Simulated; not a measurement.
# C2H5AlO, SMILES C=C[O][AlH2]: energies of removing a hydrogen

Program: the Python package of the program (0.2.0).

Run as a notebook:

```python
import dft as az
```

```python
def total_energy(molecule, charge=0, unpaired=0):
    calc = (
        molecule.calculation()
        .basis(gaussian="aug-cc-pVDZ")
        .functional("b3lyp")
    )
    if charge:
        calc = calc.charge(charge)
    if unpaired:
        calc = calc.spin("collinear", total=unpaired)
    return calc.run(threads=1, backend="cpu").report["free_energy_ev"]
```

```python
GEOMETRY = """
C     0.97260    1.69320   -0.11660
C     0.21880    0.66970    0.23360
O     0.05550   -0.40080   -0.65410
Al   -0.81050   -1.91140   -0.18670
H     1.03290    2.56860    0.53090
H     1.39530    1.79630   -1.10330
H    -0.21550    0.65050    1.21720
H    -0.97250   -3.11360   -1.22590
H    -1.58800   -1.99870    1.28770
"""
```

```python
def without(molecule, index):
    rest = az.Crystal.molecule()
    for i, site in enumerate(molecule.cartesian_sites):
        if i != index:
            rest = rest.atom(site.symbol, site.position_ang)
    return rest

mol = az.Crystal.molecule()
for line in GEOMETRY.strip().splitlines():
    symbol, *xyz = line.split()
    mol = mol.atom(symbol, [float(v) for v in xyz])
```

```python
whole = total_energy(mol, 0)
hydrogen = total_energy(az.Crystal.molecule().atom("H", (0, 0, 0)), 0, 1)
print(f"E(molecule) = {whole:.5f} eV, E(H) = {hydrogen:.5f} eV")
for index in [5, 6, 8]:
    radical = total_energy(without(mol, index), 0, 1)
    print(f"H{index}: homolysis {(radical + hydrogen - whole):.3f} eV")
    anion = total_energy(without(mol, index), -1)
    print(f"H{index}: loss of a proton {(anion - whole):.3f} eV")
```

    E(molecule) = -10800.46418 eV, E(H) = -13.65079 eV
    H5: homolysis 5.230 eV
    H5: loss of a proton 17.816 eV
    H6: homolysis 4.852 eV
    H6: loss of a proton 17.498 eV
    H8: homolysis 3.628 eV
    H8: loss of a proton 16.196 eV

What to keep in mind:
- Total energies depend on the basis set; only differences at equal settings carry meaning.
- The geometry is a force-field or estimated start, not a minimum of this method, and the basis set is short of its limit. All parts are taken at fixed geometry, without zero-point energy.
- b3lyp holds the VWN-RPA fit, as in Gaussian; the form of ORCA and Turbomole is b3lyp5.
- Run time: 63 s on 1 thread of Arm Neoverse V1 (shared host), peak memory 0.4 GiB.
